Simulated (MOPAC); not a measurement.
**CH5BO2Si (SMILES C[SiH]1OB1O): a chain of runs**

Aim: a structure relaxation (singlet CH5BO2Si, MNDOD), then the harmonic vibrations (singlet CH5BO2Si, MNDOD), then the charge distribution (singlet CH5BO2Si, MNDOD), then the vertical excitations (singlet CH5BO2Si, INDO/S(8 orbitals)), then a single-point energy (doublet CH5BO2Si+, MNDOD), then a geometry optimisation (doublet CH5BO2Si+, MNDOD) of CH5BO2Si. 

The results are computed with MOPAC 23.2.5.

2 further runs of the same task are left out: 2 set aside as unsound or not needed.

## Step 1: The structure to begin with

The species is CH5BO2Si (10 atoms), meant as a singlet with charge 0. SMILES: `C[SiH]1OB1O`. All atoms were displaced at random from a relaxed shape. The run starts from this shape.

Bond lengths: C1–Si2 2.098 Å, Si2–O3 1.776 Å, Si2–B4 1.806 Å, O3–B4 1.490 Å, B4–O5 1.275 Å, C1–H6 1.184 Å, C1–H7 1.052 Å, C1–H8 0.951 Å, Si2–H9 1.475 Å, O5–H10 1.064 Å. Some angles: C1–Si2–O3 102.0°, C1–Si2–B4 123.2°, O3–Si2–B4 49.2°, Si2–O3–B4 66.5°, Si2–B4–O3 64.4°, Si2–B4–O5 158.9°, O3–B4–O5 136.7°, C1–Si2–H9 107.3°, O3–Si2–H9 101.1°, B4–Si2–H9 124.0°.

## Step 2: A structure relaxation at MNDOD (run 1)

Input file calc.mop:

```
CHARGE=0 CYCLES=300 GNORM=0.5 GRADIENTS LBFGS MNDOD AUX(PRECISION=6) THREADS=1
CH5BO2Si, MNDOD
C[SiH]1OB1O
C -1.753527 1 -0.681501 1 0.292806 1
Si 0.036295 1 0.310275 1 0.754495 1
O 1.231945 1 -0.654142 1 -0.137105 1
B 1.249311 1 0.792814 1 -0.493794 1
O 1.908057 1 1.546457 1 -1.282776 1
H -1.864265 1 -0.309005 1 -0.825120 1
H -2.516313 1 -0.192754 1 0.827192 1
H -1.606448 1 -1.581815 1 0.560965 1
H 0.378946 1 -0.031486 1 2.147743 1
H 2.671089 1 1.000804 1 -1.785817 1
```

Started as:

```console
$ mopac calc.mop
```

calc.out:

```text
MOPAC v23.2.5
MNDOD CALCULATION RESULTS
[...]
 *  GNORM      - EXIT WHEN GRADIENT NORM DROPS BELOW 0.500
[...]
           Empirical Formula: C H5 O2 Si B  =    10 atoms
      MOLECULAR POINT GROUP   :   C1
[...]
 CYCLE:     1 TIME:   0.004 TIME LEFT:  2.00D  GRAD.:   420.927 HEAT: -66.54722
[...]
 CYCLE:    71 TIME:   0.000 TIME LEFT:  2.00D  GRAD.:     0.316 HEAT: -124.7868
[...]
     HERBERTS TEST WAS SATISFIED IN BFGS
     SCF FIELD WAS ACHIEVED
[...]
          FINAL HEAT OF FORMATION =       -124.78680 KCAL/MOL =    -522.10796 KJ/MOL
          COSMO AREA              =        123.97 SQUARE ANGSTROMS
          COSMO VOLUME            =        112.38 CUBIC ANGSTROMS
          GRADIENT NORM           =          0.31628          =       0.10002 PER ATOM
          IONIZATION POTENTIAL    =         10.351702 EV
          HOMO LUMO ENERGIES (EV) =        -10.352  0.479
          NO. OF FILLED LEVELS    =         14
          MOLECULAR WEIGHT        =         87.9448         POINT GROUP:  C1
[...]
                             CARTESIAN COORDINATES
   1    C       -1.680285749    -0.583250417     0.321306788
   2   Si        0.053817574    -0.018442434     0.715310564
   3    O        1.414258382    -0.611541881    -0.280069567
   4    B        1.244294456     0.779837972    -0.475637358
   5    O        1.962908917     1.564897116    -1.279414755
   6    H       -1.886626563    -0.563710605    -0.774923636
   7    H       -2.438108501     0.065609836     0.821936411
   8    H       -1.844157870    -1.628908295     0.679071072
   9    H        0.238947432     0.016420950     2.111546982
  10    H        2.670041922     1.178734758    -1.780537500
           Empirical Formula: C H5 O2 Si B  =    10 atoms
[...]
              NET ATOMIC CHARGES AND DIPOLE CONTRIBUTIONS
  ATOM NO.   TYPE          CHARGE      No. of ELECS.   s-Pop       p-Pop       d-Pop
    1          C          -0.259104        4.2591     1.25801     3.00110
    2         Si           0.953247        3.0468     0.98002     1.70911     0.35762
    3          O          -0.389757        6.3898     1.81123     4.57853
    4          B          -0.215630        3.2156     1.27387     1.94176
    5          O          -0.178189        6.1782     1.75120     4.42699
    6          H           0.044142        0.9559     0.95586
    7          H           0.039674        0.9603     0.96033
    8          H           0.042286        0.9577     0.95771
    9          H          -0.241685        1.2417     1.24168
   10          H           0.205017        0.7950     0.79498
 DIPOLE           X         Y         Z       TOTAL
 POINT-CHG.    -2.166     0.343     0.913     2.375
 HYBRID         0.673    -0.795    -0.697     1.253
 SUM           -1.493    -0.452     0.216     1.575
[...]
 * JOB ENDED NORMALLY *
[...]
```

Wall time 0.28 s (1 thread of Arm Neoverse N1, shared host).

The path in brief:

```csv
step,energy from the first frame kept (eV),largest force (eV/Å)
0,0.0000,11.2078
3,-0.0760,10.9227
6,-2.2793,1.1625
9,-2.4373,0.5148
12,-2.4864,0.6795
15,-2.5102,0.1748
18,-2.5176,0.2512
21,-2.5208,0.1008
24,-2.5217,0.0242
27,-2.5219,0.0262
30,-2.5223,0.0324
33,-2.5225,0.0152
36,-2.5231,0.0831
39,-2.5233,0.0492
42,-2.5235,0.0369
45,-2.5236,0.0191
48,-2.5238,0.0367
51,-2.5243,0.0611
54,-2.5247,0.0612
57,-2.5251,0.0979
60,-2.5192,0.6630
63,-2.5243,0.2474
66,-2.5250,0.0979
69,-2.5255,0.0102
70,-2.5255,0.0059
```

After the run. Bond lengths: C1–Si2 1.866 Å, Si2–O3 1.787 Å, Si2–B4 1.864 Å, O3–B4 1.415 Å, B4–O5 1.334 Å, C1–H6 1.116 Å, C1–H7 1.116 Å, C1–H8 1.117 Å, Si2–H9 1.409 Å, O5–H10 0.949 Å. Some angles: C1–Si2–O3 119.3°, C1–Si2–B4 126.0°, O3–Si2–B4 45.6°, Si2–O3–B4 70.1°, Si2–B4–O3 64.4°, Si2–B4–O5 169.0°, O3–B4–O5 126.7°, C1–Si2–H9 109.8°, O3–Si2–H9 117.4°, B4–Si2–H9 122.6°.

## Step 3: The harmonic vibrations at MNDOD (run 2)

Input file input.mop:

```
MNDOD THERMO(298,598,100) LET FORCE AUX(PRECISION=6) THREADS=1


C -1.680286 1 -0.583250 1 0.321307 1
Si 0.053818 1 -0.018442 1 0.715311 1
O 1.414258 1 -0.611542 1 -0.280070 1
B 1.244294 1 0.779838 1 -0.475637 1
O 1.962909 1 1.564897 1 -1.279415 1
H -1.886627 1 -0.563711 1 -0.774924 1
H -2.438109 1 0.065610 1 0.821936 1
H -1.844158 1 -1.628908 1 0.679071 1
H 0.238947 1 0.016421 1 2.111547 1
H 2.670042 1 1.178735 1 -1.780538 1
```

Started as:

```console
$ mopac input.mop
```

input.out:

```text
MOPAC v23.2.5
MNDOD CALCULATION RESULTS
[...]
           Empirical Formula: C H5 O2 Si B  =    10 atoms
      MOLECULAR POINT GROUP   :   C1
[...]
 DIPOLE           X         Y         Z       TOTAL
 POINT-CHG.    -1.716    -1.641    -0.053     2.375
 HYBRID         0.237     1.202    -0.264     1.253
 SUM           -1.479    -0.439    -0.317     1.575
          GRADIENT NORM =   0.32163
[...]
          ZERO POINT ENERGY      45.880 KCAL/MOL
[...]
 FREQUENCY           112.88         C  1 -- H  8         +34.0% (545.1%)      0.1%
[...]
 FREQUENCY           145.11         C  1 -- Si 2         +26.3% (406.0%)      0.3%
[...]
 FREQUENCY          3226.60         C  1 -- H  8         +67.8% ( 84.5%)     99.3%
[...]
 FREQUENCY          3234.58         C  1 -- H  6         +55.3% ( 76.4%)     98.5%
[...]
 FREQUENCY          3297.90         C  1 -- H  6         +38.5% ( 60.1%)     97.0%
[...]
 FREQUENCY          3959.81         O  5 -- H 10         +99.6% (100.0%)     99.9%
[...]
   TEMP. (K)   PARTITION FUNCTION   H.O.F.    ENTHALPY  HEAT CAPACITY ENTROPY
                                   KCAL/MOL   CAL/MOLE    CAL/K/MOL  CAL/K/MOL
 298.00  VIB.     0.1259D+02                  2093.4154    15.0580    12.0588
         ROT.     0.1220D+06                   888.3052     2.9809    26.2544
         INT.     0.1536D+07                  2981.7206    18.0389    38.3132
         TRA.     0.7974D+27                  1480.5087     4.9681    39.3329
         TOT.                     -124.787    4462.2293    23.0071    77.6461
 298.00  VIB.     0.1259D+02                  2093.4154    15.0580    12.0588
         ROT.     0.1220D+06                   888.3052     2.9809    26.2544
[...]
           FORCE CONSTANT IN CARTESIAN COORDINATES (Millidynes/A)
    ATOM   CHEMICAL       X               Y               Z
   NUMBER   SYMBOL  FORCE CONSTANT  FORCE CONSTANT  FORCE CONSTANT
      1       C        6.816919        8.178692        8.078933
      2      Si        6.748878        6.004738        3.667198
      3       O        1.470628        5.849427        5.451883
      4       B        5.187435        5.035758       10.203402
      5       O        4.973362        8.329641        6.590646
      6       H        1.426938        3.011369        2.823713
      7       H        1.361452        4.858271        1.002875
      8       H        1.327171        0.922240        4.940678
      9       H        0.786101        1.859946        1.374743
     10       H        2.224046        6.880458        0.749551
[...]
 * JOB ENDED NORMALLY *
[...]
```

It took 0.28 s on 1 thread of Arm Neoverse N1, shared host.

## Step 4: The charge distribution at MNDOD (run 3)

Changes to input.mop since step 3:

```diff
@@ -1,4 +1,4 @@
-MNDOD THERMO(298,598,100) LET FORCE AUX(PRECISION=6) THREADS=1
+MNDOD PI 1SCF LOCALIZE VECTORS AUX(PRECISION=9) THREADS=1
 
-
+C[SiH]1OB1O
 C -1.680286 1 -0.583250 1 0.321307 1
```

Started as:

```console
$ mopac input.mop
```

input.out:

```text
MOPAC v23.2.5
MNDOD CALCULATION RESULTS
[...]
           Empirical Formula: C H5 O2 Si B  =    10 atoms
      MOLECULAR POINT GROUP   :   C1
[...]
     SCF FIELD WAS ACHIEVED
[...]
          FINAL HEAT OF FORMATION =       -124.78680 KCAL/MOL =    -522.10795 KJ/MOL
          COSMO AREA              =        123.97 SQUARE ANGSTROMS
          COSMO VOLUME            =        112.38 CUBIC ANGSTROMS
          IONIZATION POTENTIAL    =         10.351670 EV
          HOMO LUMO ENERGIES (EV) =        -10.352  0.479
          NO. OF FILLED LEVELS    =         14
          MOLECULAR WEIGHT        =         87.9448         POINT GROUP:  C1
[...]
                             CARTESIAN COORDINATES
   1    C       -1.680286000    -0.583250000     0.321307000
   2   Si        0.053818000    -0.018442000     0.715311000
   3    O        1.414258000    -0.611542000    -0.280070000
   4    B        1.244294000     0.779838000    -0.475637000
   5    O        1.962909000     1.564897000    -1.279415000
   6    H       -1.886627000    -0.563711000    -0.774924000
   7    H       -2.438109000     0.065610000     0.821936000
   8    H       -1.844158000    -1.628908000     0.679071000
   9    H        0.238947000     0.016421000     2.111547000
  10    H        2.670042000     1.178735000    -1.780538000
           Empirical Formula: C H5 O2 Si B  =    10 atoms
[...]
              NET ATOMIC CHARGES AND DIPOLE CONTRIBUTIONS
  ATOM NO.   TYPE          CHARGE      No. of ELECS.   s-Pop       p-Pop       d-Pop
    1          C          -0.258999        4.2590     1.25800     3.00100
    2         Si           0.952981        3.0470     0.98007     1.70933     0.35762
    3          O          -0.389727        6.3897     1.81123     4.57850
    4          B          -0.215550        3.2156     1.27383     1.94172
    5          O          -0.178195        6.1782     1.75120     4.42699
    6          H           0.044129        0.9559     0.95587
    7          H           0.039665        0.9603     0.96033
    8          H           0.042277        0.9577     0.95772
    9          H          -0.241603        1.2416     1.24160
   10          H           0.205022        0.7950     0.79498
 DIPOLE           X         Y         Z       TOTAL
 POINT-CHG.    -2.166     0.343     0.913     2.375
 HYBRID         0.673    -0.795    -0.696     1.253
 SUM           -1.493    -0.452     0.216     1.575
[...]
 * JOB ENDED NORMALLY *
[...]
```

Run time: 0.04 s. Hardware: 1 thread of Arm Neoverse N1, shared host.

Atomic charges (e):

```csv
atom,program's own
C1,-0.259
Si2,+0.953
O3,-0.390
B4,-0.216
O5,-0.178
H6,+0.044
H7,+0.040
H8,+0.042
H9,-0.242
H10,+0.205
```

(Continued in part 2 of 2.)
